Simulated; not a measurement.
# Ni started in the widest void in zincblende InP, 65 atoms, charge 0, part 3 of 4

PAW. The steps go on from the part before.

### 4 The band

Contents of in.yaml:

```yaml
crystal:
  lattice:
    - [11.756020, 0.000000, 0.000000]
    - [0.000000, 11.756020, 0.000000]
    - [0.000000, 0.000000, 11.756020]
  atoms:
    - { symbol: In, position: [0.000633, 0.000280, 0.000411] }
    - { symbol: In, position: [0.998819, 0.000305, 0.499049] }
    - { symbol: In, position: [0.999547, 0.500811, 0.999318] }
    - { symbol: In, position: [0.996096, 0.502084, 0.498476] }
    - { symbol: In, position: [0.499259, 0.000295, 0.998582] }
    - { symbol: In, position: [0.500631, 0.000575, 0.500399] }
    - { symbol: In, position: [0.498641, 0.502020, 0.995934] }
    - { symbol: In, position: [0.497982, 0.510960, 0.497792] }
    - { symbol: In, position: [0.247815, 0.251082, 0.996559] }
    - { symbol: In, position: [0.238982, 0.252392, 0.498011] }
    - { symbol: In, position: [0.249582, 0.750496, 0.999509] }
    - { symbol: In, position: [0.247672, 0.753409, 0.498499] }
    - { symbol: In, position: [0.749681, 0.250483, 0.998594] }
    - { symbol: In, position: [0.749127, 0.249061, 0.500587] }
    - { symbol: In, position: [0.749581, 0.749436, 0.000395] }
    - { symbol: In, position: [0.749626, 0.751097, 0.499151] }
    - { symbol: In, position: [0.251909, 0.006394, 0.251730] }
    - { symbol: In, position: [0.250385, 0.000144, 0.749609] }
    - { symbol: In, position: [0.250052, 0.500039, 0.249836] }
    - { symbol: In, position: [0.250929, 0.498952, 0.743941] }
    - { symbol: In, position: [0.749809, 0.000086, 0.250184] }
    - { symbol: In, position: [0.751566, 0.998333, 0.751376] }
    - { symbol: In, position: [0.744047, 0.498841, 0.250785] }
    - { symbol: In, position: [0.749793, 0.499538, 0.749579] }
    - { symbol: In, position: [0.996709, 0.251047, 0.247540] }
    - { symbol: In, position: [0.998869, 0.250503, 0.749440] }
    - { symbol: In, position: [0.999745, 0.750473, 0.249363] }
    - { symbol: In, position: [0.000602, 0.749510, 0.749343] }
    - { symbol: In, position: [0.498297, 0.252273, 0.238820] }
    - { symbol: In, position: [0.500766, 0.249107, 0.748863] }
    - { symbol: In, position: [0.498709, 0.753364, 0.247425] }
    - { symbol: In, position: [0.499406, 0.751108, 0.749361] }
    - { symbol: P, position: [0.124642, 0.127186, 0.124391] }
    - { symbol: P, position: [0.123343, 0.124247, 0.625099] }
    - { symbol: P, position: [0.124621, 0.625210, 0.124371] }
    - { symbol: P, position: [0.124171, 0.625041, 0.621720] }
    - { symbol: P, position: [0.625363, 0.124183, 0.123062] }
    - { symbol: P, position: [0.626745, 0.122628, 0.626526] }
    - { symbol: P, position: [0.621934, 0.624945, 0.123969] }
    - { symbol: P, position: [0.625484, 0.626380, 0.625243] }
    - { symbol: P, position: [0.372020, 0.377777, 0.119333] }
    - { symbol: P, position: [0.378444, 0.371556, 0.619364] }
    - { symbol: P, position: [0.372959, 0.878055, 0.124025] }
    - { symbol: P, position: [0.374392, 0.875415, 0.623894] }
    - { symbol: P, position: [0.871822, 0.376574, 0.123929] }
    - { symbol: P, position: [0.874043, 0.375029, 0.623970] }
    - { symbol: P, position: [0.874349, 0.875284, 0.124284] }
    - { symbol: P, position: [0.875370, 0.874282, 0.624347] }
    - { symbol: P, position: [0.378938, 0.131352, 0.378672] }
    - { symbol: P, position: [0.374430, 0.125581, 0.873879] }
    - { symbol: P, position: [0.371833, 0.630174, 0.371638] }
    - { symbol: P, position: [0.372752, 0.625423, 0.871263] }
    - { symbol: P, position: [0.874115, 0.125555, 0.374186] }
    - { symbol: P, position: [0.875422, 0.124982, 0.875159] }
    - { symbol: P, position: [0.871449, 0.625357, 0.372461] }
    - { symbol: P, position: [0.874237, 0.625237, 0.873967] }
    - { symbol: P, position: [0.119505, 0.377833, 0.371786] }
    - { symbol: P, position: [0.124144, 0.376556, 0.871639] }
    - { symbol: P, position: [0.124248, 0.878045, 0.372721] }
    - { symbol: P, position: [0.124508, 0.875304, 0.874119] }
    - { symbol: P, position: [0.619485, 0.371399, 0.378314] }
    - { symbol: P, position: [0.624207, 0.375044, 0.873820] }
    - { symbol: P, position: [0.624131, 0.875365, 0.374133] }
    - { symbol: P, position: [0.624594, 0.874234, 0.875149] }
    - { symbol: Ni, position: [0.455491, 0.294395, 0.455671] }
  symmetry: { detect: false }
kpoints:
  mp_grid: { grid: [1, 1, 1], shift: [0.25, 0.25, 0.25] }
hamiltonian:
  xc: pbesol
scf:
  occupations: { method: fermi_dirac, width: 0.01 }
neb:
  images: 5
  f_tol: 0.06
  max_iterations: 90
  relax_end_points: true
  final_atoms:
    - { symbol: In, position: [0.000633, 0.000280, 0.000411] }
    - { symbol: In, position: [0.998819, 0.000305, 0.499049] }
    - { symbol: In, position: [0.999547, 0.500811, 0.999318] }
    - { symbol: In, position: [0.996096, 0.502084, 0.498476] }
    - { symbol: In, position: [0.499259, 0.000295, 0.998582] }
    - { symbol: In, position: [0.500631, 0.000575, 0.500399] }
    - { symbol: In, position: [0.498641, 0.502020, 0.995934] }
    - { symbol: In, position: [0.497982, 0.510960, 0.497792] }
    - { symbol: In, position: [0.247815, 0.251082, 0.996559] }
    - { symbol: In, position: [0.238982, 0.252392, 0.498011] }
    - { symbol: In, position: [0.249582, 0.750496, 0.999509] }
    - { symbol: In, position: [0.247672, 0.753409, 0.498499] }
    - { symbol: In, position: [0.749681, 0.250483, 0.998594] }
    - { symbol: In, position: [0.749127, 0.249061, 0.500587] }
    - { symbol: In, position: [0.749581, 0.749436, 0.000395] }
    - { symbol: In, position: [0.749626, 0.751097, 0.499151] }
    - { symbol: In, position: [0.251909, 0.006394, 0.251730] }
    - { symbol: In, position: [0.250385, 0.000144, 0.749609] }
    - { symbol: In, position: [0.250052, 0.500039, 0.249836] }
    - { symbol: In, position: [0.250929, 0.498952, 0.743941] }
    - { symbol: In, position: [0.749809, 0.000086, 0.250184] }
    - { symbol: In, position: [0.751566, 0.998333, 0.751376] }
    - { symbol: In, position: [0.744047, 0.498841, 0.250785] }
    - { symbol: In, position: [0.749793, 0.499538, 0.749579] }
    - { symbol: In, position: [0.996709, 0.251047, 0.247540] }
    - { symbol: In, position: [0.998869, 0.250503, 0.749440] }
    - { symbol: In, position: [0.999745, 0.750473, 0.249363] }
    - { symbol: In, position: [0.000602, 0.749510, 0.749343] }
    - { symbol: In, position: [0.498297, 0.252273, 0.238820] }
    - { symbol: In, position: [0.500766, 0.249107, 0.748863] }
    - { symbol: In, position: [0.498709, 0.753364, 0.247425] }
    - { symbol: In, position: [0.499406, 0.751108, 0.749361] }
    - { symbol: P, position: [0.124642, 0.127186, 0.124391] }
    - { symbol: P, position: [0.123343, 0.124247, 0.625099] }
    - { symbol: P, position: [0.124621, 0.625210, 0.124371] }
    - { symbol: P, position: [0.124171, 0.625041, 0.621720] }
    - { symbol: P, position: [0.625363, 0.124183, 0.123062] }
    - { symbol: P, position: [0.626745, 0.122628, 0.626526] }
    - { symbol: P, position: [0.621934, 0.624945, 0.123969] }
    - { symbol: P, position: [0.625484, 0.626380, 0.625243] }
    - { symbol: P, position: [0.372020, 0.377777, 0.119333] }
    - { symbol: P, position: [0.378444, 0.371556, 0.619364] }
    - { symbol: P, position: [0.372959, 0.878055, 0.124025] }
    - { symbol: P, position: [0.374392, 0.875415, 0.623894] }
    - { symbol: P, position: [0.871822, 0.376574, 0.123929] }
    - { symbol: P, position: [0.874043, 0.375029, 0.623970] }
    - { symbol: P, position: [0.874349, 0.875284, 0.124284] }
    - { symbol: P, position: [0.875370, 0.874282, 0.624347] }
    - { symbol: P, position: [0.378938, 0.131352, 0.378672] }
    - { symbol: P, position: [0.374430, 0.125581, 0.873879] }
    - { symbol: P, position: [0.371833, 0.630174, 0.371638] }
    - { symbol: P, position: [0.372752, 0.625423, 0.871263] }
    - { symbol: P, position: [0.874115, 0.125555, 0.374186] }
    - { symbol: P, position: [0.875422, 0.124982, 0.875159] }
    - { symbol: P, position: [0.871449, 0.625357, 0.372461] }
    - { symbol: P, position: [0.874237, 0.625237, 0.873967] }
    - { symbol: P, position: [0.119505, 0.377833, 0.371786] }
    - { symbol: P, position: [0.124144, 0.376556, 0.871639] }
    - { symbol: P, position: [0.124248, 0.878045, 0.372721] }
    - { symbol: P, position: [0.124508, 0.875304, 0.874119] }
    - { symbol: P, position: [0.619485, 0.371399, 0.378314] }
    - { symbol: P, position: [0.624207, 0.375044, 0.873820] }
    - { symbol: P, position: [0.624131, 0.875365, 0.374133] }
    - { symbol: P, position: [0.624594, 0.874234, 0.875149] }
    - { symbol: Ni, position: [0.580491, 0.419395, 0.580671] }
```

Launch:

```console
$ dft run in.yaml --threads 4 --pin off --max-ram 42750MiB --runs-dir r --events-out ev --progress --plain --backend cuda --devices 0, --max-vram 37GiB
```

What it wrote:

```text
Pseudopotentials: kind: paw
Functional definition: PBEsol
  exchange = pbesol_x
  correlation = pbesol_c
parallel-image band execution: 3 concurrent image workers
NEB image 0
Crystal: 65 atoms, lattice volume = 1624.729 Å³
Basis set: ecut = 420 eV, 31559 PW (Γ), exchange–correlation on 160×160×160 points (8 copies of the dense FFT grid, shifted against one another)
Bands: 362, of which v1, the nominal top of the filled ones, is band 297 counted from 1 (296 counted from 0)
Symmetry: 1 space group operations
k-points: 1
Non-local potential: In, projectors of the file, l = 0: 2, l = 1: 2, l = 2: 2, l = 3: 2
Non-local potential: P, projectors of the file, l = 0: 2, l = 1: 2, l = 2: 2
Non-local potential: Ni, projectors of the file, l = 0: 3, l = 1: 2, l = 2: 3, l = 3: 1
PAW form: soft (Blöchl's): semilocal exchange-correlation on the pseudo side does not see the compensation charge
PAW frozen core: In, regenerated for the run's functional, and the local potential with it (the file was generated under x = pbe(κ = 0.804, μ = 0.2195149727645171), c = pbe(β = 0.06672455060314922))
PAW frozen core: P, regenerated for the run's functional, and the local potential with it (the file was generated under x = pbe(κ = 0.804, μ = 0.2195149727645171), c = pbe(β = 0.06672455060314922))
PAW frozen core: Ni, regenerated for the run's functional, and the local potential with it (the file was generated under x = pbe(κ = 0.804, μ = 0.2195149727645171), c = pbe(β = 0.06672455060314922))
PAW one-centre angular grid: In, 590 points (default); XC on 64 Gauss nodes
PAW one-centre angular grid: P, 110 points (default); XC on 64 Gauss nodes
PAW one-centre angular grid: Ni, 590 points (default); XC on 64 Gauss nodes
Initial density: superposition of atomic densities (neutral atoms: chi_scale 0, normalization atom), corrected by the library's trained network
Initial wavefunctions: pseudopotential atomic-orbital guess
Functional: x = pbesol(κ = 0.804, μ = 0.12345679012345678), c = pbesol(β = 0.046)
SCF iter   1: F=—  HF=-206311.943143 eV  |F-HF|=—  |Δ(HF+E_count)|=         —  Δρ=7.07e-3  dr2=1.47e0  ethr=1.77e-3  ⟨swp⟩=8.0  Hψ=1538  notcnv=0  defer=7
preconditioner: auto → Resta (q_TF=auto, 2.307 Å⁻¹)  ε∞=3.9  [insulator: Δε(μ)=1.262 eV  Ē_g=13.011 eV  σ=0.010 eV  W_gap=1.00  n_scr=340 (ndim 8)  ℏωp=22.3 eV  f_vac=0.024  D(μ)=0.00/eV (n_scr^D=0)  ε∞_Penn≈3.9]
SCF iter   2: F=—  HF=-206311.838844 eV  |F-HF|=—  |Δ(HF+E_count)|=   1.04e-1  Δρ=1.51e-2  dr2=3.21e0  ethr=2.48e-4  ⟨swp⟩=3.0  Hψ=1019  notcnv=0  defer=60  recentre
[... 7 lines of SCF cycles left out ...]
SCF iter  10: F=—  HF=-206311.607680 eV  |F-HF|=—  |Δ(HF+E_count)|=   1.65e-7  Δρ=3.01e-6  dr2=3.30e-7  ethr=6.17e-10  ⟨swp⟩=3.0  Hψ=641  notcnv=0  defer=60
SCF iter  11: F=-206311.607679 eV  HF=-206311.607680 eV  |F-HF|=1.78e-8  |Δ(HF+E_count)|=   1.66e-8  Δρ=1.10e-6  dr2=3.22e-8  ethr=1.68e-11  ⟨swp⟩=5.0  Hψ=1258  notcnv=0
SCF 1 converged in 11 iterations: F = -206311.607679 eV  dr2 = 3.22e-8
NSCF: frozen V_eff on 1 k-points
NEB image 6
[... 8 lines left out ...]
NSCF: frozen V_eff on 1 k-points
NEB end point (image 0): max|allowed force component| = 1.863e-2 eV/Å (the criterion of neb.relax_end_points is 1.200e-2)
NEB end point (image 6): max|allowed force component| = 1.610e1 eV/Å (the criterion of neb.relax_end_points is 1.200e-2)
NEB image 0, for its relaxation
[... 2 lines left out ...]
[... from here the SCF cycle lines were not kept, up to the last twenty ...]
[... 1 line left out ...]
NEB image 0, for its relaxation
[... 1 line left out ...]
NEB image 0
NSCF: frozen V_eff on 1 k-points
NEB end point (image 0): relaxed in 8 SCF iterations, 0.000136 eV lower, largest move of an atom 0.002 Å; not tested for a saddle point
NEB image 6, for its relaxation
[... 1 line left out ...]
NEB image 6, for its relaxation
[... 1 line left out ...]
NEB image 6, for its relaxation
[... 1 line left out ...]
NEB image 6, for its relaxation
[... 1 line left out ...]
NEB image 6, for its relaxation
[... 1 line left out ...]
NEB image 6, for its relaxation
[... 1 line left out ...]
NEB image 6, for its relaxation
[... 1 line left out ...]
NEB image 6, for its relaxation
[... 1 line left out ...]
NEB image 6, for its relaxation
NEB image 6
[... 1 line left out ...]
NSCF: frozen V_eff on 1 k-points
NEB end point (image 6): relaxed in 69 SCF iterations, 5.540896 eV lower, largest move of an atom 0.620 Å; not tested for a saddle point
NEB image 1
[... 1 line left out ...]
NEB image 2
[... 1 line left out ...]
NEB image 3
[... 1 line left out ...]
NEB image 4
[... 1 line left out ...]
NEB image 5
[... from here on, the SCF cycles and remarks between the steps are left out, and one step in 2 is shown ...]
NEB iter   1: max|band force component| = 6.727e0 eV/Å  barrier→ = 1.8969 eV  barrier← = 1.2975 eV  Δτ_max = 0.1984 Å  (80 SCF iters)
NEB iter   2: max|band force component| = 9.850e-1 eV/Å  barrier→ = 0.7040 eV  barrier← = 0.1047 eV  Δτ_max = 0.1136 Å  (48 SCF iters)
NEB iter   4: max|band force component| = 2.043e-1 eV/Å  barrier→ = 0.6268 eV  barrier← = 0.0275 eV  CI = image 5  Δτ_max = 0.1662 Å  (51 SCF iters)
NEB iter   6: max|band force component| = 2.521e-1 eV/Å  barrier→ = 0.6397 eV  barrier← = 0.0403 eV  CI = image 5  Δτ_max = 0.0558 Å  (43 SCF iters)
NEB iter   8: max|band force component| = 7.694e-2 eV/Å  barrier→ = 0.6396 eV  barrier← = 0.0403 eV  CI = image 5  Δτ_max = 0.0226 Å  (34 SCF iters)
NEB iter   9: max|band force component| = 3.649e-2 eV/Å  barrier→ = 0.6396 eV  barrier← = 0.0403 eV  CI = image 5  CI's point: of a kind that is not told: the force calls were inconclusive, a negative curvature could not be distinguished from the path's own, the only one lies far off the path, or fixed occupations may fill a level only in part  Δτ_max = 0.0000 Å  (332 SCF iters)
SCF converged after 5 iterations
Free energy (F): -206310.968188 eV
Harris-Foulkes:  -206310.968188 eV  (|F-HF|=2.24e-8)
Internal energy: -206310.968188 eV  (E = F + TS)
E sigma→0 (E₀):  -206310.968188 eV
Fermi energy:    7.771580 eV
--- Per-component energies (eV) ---
  E_band       = -2158.299416
  E_kinetic    = 10317.656203
  E_local      = -51602.047391  (includes V_loc(G=0)·N_el)
  E_nonlocal   = 13535.158093
  E_hartree    = 20670.069873
  E_xc         = -8854.563737
  E_vxc        = -5232.636772  (∫ρ·V_xc dr)
  E_paw        = -150052.469540  (= ΣΔE_a)
  E_vpaw       = -10516.587003  (= ΣTr[D̂ρ^β])
  E_aug_tail   = 0.001405  (compensation charges beyond the density's cutoff)
  E_ewald      = -40333.994337
  E_core_change = 9.221243  (= ΣΔE_core)
  E_smearing   = -0.000000  (= −TS)
  E_closure    = 0.000000  (closes the sum)
  Σ components = -206310.968188   (vs F -206310.968188, Δ=0.00e0)
--- Forces (eV/Å), atoms counted from 1 ---
  atom   1  In    -0.00003203     0.00003287    -0.00003136
  atom   2  In     0.00003101     0.00005208    -0.00014453
[... 5 atoms left out ...]
  atom   8  In     0.00004089    -0.00000867     0.00005458
[... 1 atom left out ...]
  atom  10  In    -0.00011459    -0.00012100    -0.00004807
[... 3 atoms left out ...]
  atom  14  In    -0.00010190    -0.00000998    -0.00021850
[... 4 atoms left out ...]
  atom  19  In     0.00016647    -0.00023797     0.00016665
[... 9 atoms left out ...]
  atom  29  In    -0.00004463    -0.00012158    -0.00011315
  atom  30  In    -0.00021274    -0.00001485    -0.00009583
[... 4 atoms left out ...]
  atom  35  P     -0.00015987     0.00021555    -0.00015921
[... 4 atoms left out ...]
  atom  40  P      0.00005910     0.00025612     0.00005714
  atom  41  P     -0.00005328     0.00006889     0.00003748
  atom  42  P      0.00007864    -0.00016220     0.00013735
[... 6 atoms left out ...]
  atom  49  P      0.00007128     0.00005812     0.00007119
[... 1 atom left out ...]
  atom  51  P      0.00005905    -0.00017809     0.00005286
[... 9 atoms left out ...]
  atom  61  P      0.00014199    -0.00016688     0.00008266
[... 3 atoms left out ...]
  atom  65  Ni    -0.00001508     0.00025431    -0.00001978
  max |Σ_I F_I| component: 4.07e-5 eV/Å
--- Band table (eV) ---
[... 1 line left out ...]
--- NEB band (7 images, 9 band iterations, 717 SCF iterations, 77 more in tests of the images' electronic states and relaxations of end points) ---
  forward barrier  = 0.639627 eV
  backward barrier = 0.040278 eV
  lagrangian_above_aufbau_ev (what the smearing adds, to first order; not taken off the barriers): saddle image -0.000000 eV, end points -0.000000 and -0.000000 eV
  climbing image's point = of a kind that is not told: the force calls were inconclusive, a negative curvature could not be distinguished from the path's own, the only one lies far off the path, or fixed occupations may fill a level only in part (lowest curvatures found: -1.10 and 0.80 eV/Å²)
  energies are F+E_penalty+E_count in eV, relative to image 0
  image     s (Å)  Δ vs image 0  max|band force component| (eV/Å)
      0    0.0000      0.000000                                 —
      1    0.6709      0.203522                          1.538e-2
      2    1.3468      0.202162                          3.649e-2
      3    2.0149      0.204274                          1.525e-2
      4    2.6798      0.434110                          3.305e-3
  *   5    3.3440      0.639627                          2.722e-4
      6    3.7357      0.599349                                 —
  climbing-image geometry (image 5):
  cell:  # Å, volume = 1624.7291 Å³
    - [11.75602, 0.0, 0.0]
    - [0.0, 11.75602, 0.0]
    - [0.0, 0.0, 11.75602]
  atoms:
    - { symbol: In, position: [0.0003644993593229928, -0.0006942177206363794, 0.00015075392041490187] }
    - { symbol: In, position: [0.994086567247331, 0.005856318445035471, 0.49932551482187465] }
[... 5 atoms left out ...]
    - { symbol: In, position: [0.4713915746799261, 0.5376227931186115, 0.4711769468739096] }
[... 1 atom left out ...]
    - { symbol: In, position: [0.25495820684155757, 0.25123783100907404, 0.5020703893060467] }
[... 8 atoms left out ...]
    - { symbol: In, position: [0.24098104893531527, 0.49621053890441336, 0.24076732904047188] }
[... 9 atoms left out ...]
    - { symbol: In, position: [0.5022839615272491, 0.2512378113543515, 0.25474438450248654] }
[... 11 atoms left out ...]
    - { symbol: P, position: [0.37593721213087644, 0.37348829419063356, 0.12589227130521194] }
    - { symbol: P, position: [0.3857291518106643, 0.38297393117130224, 0.614576903568786] }
[... 6 atoms left out ...]
    - { symbol: P, position: [0.37565835708536494, 0.1239618038821019, 0.3754446522733462] }
[... 1 atom left out ...]
    - { symbol: P, position: [0.350109151517311, 0.6493045719302551, 0.34989553519522765] }
[... 13 atoms left out ...]
    - { symbol: Ni, position: [0.5721280077330098, 0.3930548651501896, 0.5719142008341633] }
```

Run time: 77 s. Hardware: 1 × NVIDIA H100 80GB HBM3 with 4 threads of AMD EPYC 7R13, shared host; peak host memory 2.6 GiB.

The converged band, image by image:

| image | path (Å) | energy (eV) | Ni65: x | y | z (Å) |
| --- | --- | --- | --- | --- | --- |
| 0 | 0.00 | 0.000 | 5.354 | 3.462 | 5.356 |
| 1 | 0.67 | 0.204 | 5.790 | 3.409 | 5.787 |
| 2 | 1.35 | 0.202 | 6.230 | 3.291 | 6.227 |
| 3 | 2.01 | 0.204 | 6.330 | 3.727 | 6.327 |
| 4 | 2.68 | 0.434 | 6.508 | 4.158 | 6.505 |
| 5 | 3.34 | 0.640 | 6.726 | 4.621 | 6.723 |
| 6 | 3.74 | 0.599 | 6.837 | 4.925 | 6.835 |

At the highest image the nearest atoms to Ni65 are P42 at 2.25 Å, P61 at 2.25 Å, In8 at 2.39 Å, P40 at 2.70 Å, In30 at 2.75 Å.

The barrier read from these images is 0.64 eV, at the single k point (¼, ¼, ¼) in a cell of 65 atoms; the order of the top was left open.

[end of part 3 of 4]
